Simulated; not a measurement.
**CHBGe+ (doublet): trial inputs and their diagnosis**

2 inputs are run for CHBGe+ (doublet) as typed; the log has to tell whether the result can be used and what must change.

Program: an electronic-structure code, Gaussian basis. Level of theory: the settings change from run to run. These are calculated values, not measurements.

17 further runs of the same task are left out: 6 that didn't finish, 11 set aside as unsound or not needed.

## Step 1: The system

The geometry is a PBE0/def2-TZVP stationary point (not a proven minimum) of the parent state, kept for this charge and spin. No spin-orbit coupling is included. 

4 atoms, charge 1, spin multiplicity 2.

Atoms are counted from 1 here; the program's logs count them from 0.

Bond lengths: B1–Ge2 1.841 Å, B1–H4 1.178 Å, Ge2–C3 1.775 Å. Angles: Ge2–B1–H4 180.0°, B1–Ge2–C3 180.0°.

## Step 2: Input 1

File in.yaml:

```yaml
crystal:
  periodic: [false, false, false]
  atoms:
    - {symbol: B, position_ang: [0.000000, 0.000000, 1.070100]}
    - {symbol: Ge, position_ang: [0.000000, 0.000000, -0.771300]}
    - {symbol: C, position_ang: [0.000000, 0.000000, -2.546700]}
    - {symbol: H, position_ang: [0.000000, 0.000000, 2.247900]}
basis:
  gaussian: {orbitals: cc-pVDZ}
total_charge: 1
magnetization: {spin_polarized: false, initial_magnetization: 1}
correlation: {method: sc_nevpt2, electrons: valence, active_space: {window: {electrons: 3, orbitals: 3}, states: [{multiplicity: 2, weights: [1, 1]}], root: 5}}
```

Launch:

```
$ dft run in.yaml --threads 1 --pin off --events-out ev --progress --plain --max-ram 2393MiB
```

The log of the run:

```text
Error: the active space averages no state 5, counted from zero
```

Wall time 0.03 s (1 thread of Arm Neoverse V2, shared host).

**Diagnosis.** The run was refused. The root asked for lies beyond the states averaged. To mend it, average more states or name a lower root.

## Step 3: Input 2

File in.yaml:

```yaml
crystal:
  periodic: [false, false, false]
  atoms:
    - {symbol: B, position_ang: [0.000000, 0.000000, 1.070100]}
    - {symbol: Ge, position_ang: [0.000000, 0.000000, -0.771300]}
    - {symbol: C, position_ang: [0.000000, 0.000000, -2.546700]}
    - {symbol: H, position_ang: [0.000000, 0.000000, 2.247900]}
basis:
  gaussian: {orbitals: def2-SVP, point_charges: [{charge: -0.50, position_ang: [4.640, -0.066, 0.838]}]}
total_charge: 1
magnetization: {spin_polarized: false, initial_magnetization: 1}
hamiltonian: {pseudopotentials: {relativity: scalar}}
correlation: {method: caspt2, electrons: outside_noble_gas}
scf: {lower_state_search: full}
```

Launched as before.

The log of the run:

```text
Error: YAML parse error: error: line 13 column 23: unknown variant `caspt2`, expected one of mp2, rpa, ccsd, ccsd_t, bccd, bccd_t, ccsdt, ccsdt_q, ccsdt_q_b, ccsdtq, fci, sc_nevpt2, fic_nevpt4_sd, fic_mrcisd_q, fic_mrcisd_q_relaxed
  --> <input>:13:23
   |
11 | magnetization: {spin_polarized: false, initial_magnetization: 1}
12 | hamiltonian: {pseudopotentials: {relativity: scalar}}
13 | correlation: {method: caspt2, electrons: outside_noble_gas}
   |                       ^ unknown variant `caspt2`, expected one of mp2, rpa, ccsd, ccsd_t, bccd, bccd_t, ccsdt, ccsdt_q, ccsdt_q_b, ccsdtq, fci, sc_nevpt2, fic_nevpt4_sd, fic_mrcisd_q, fic_mrcisd_q_relaxed
14 | scf: {lower_state_search: full}
   |
```

Wall time 0.03 s (1 thread of Arm Neoverse V2, shared host).

What is wrong: The run was refused. The method's name isn't one that the program knows. To mend it, name one from the list in the message.

## Step 4: How the runs ended

| input | level | ended | cause | time |
| --- | --- | --- | --- | --- |
| 1 | NEVPT2(3,3)/cc-pVDZ | refused | the root asked for lies beyond the states averaged | 0.03 s |
| 2 | 'caspt2'/def2-SVP | refused | the method's name isn't one that the program knows | 0.03 s |

2 refused.
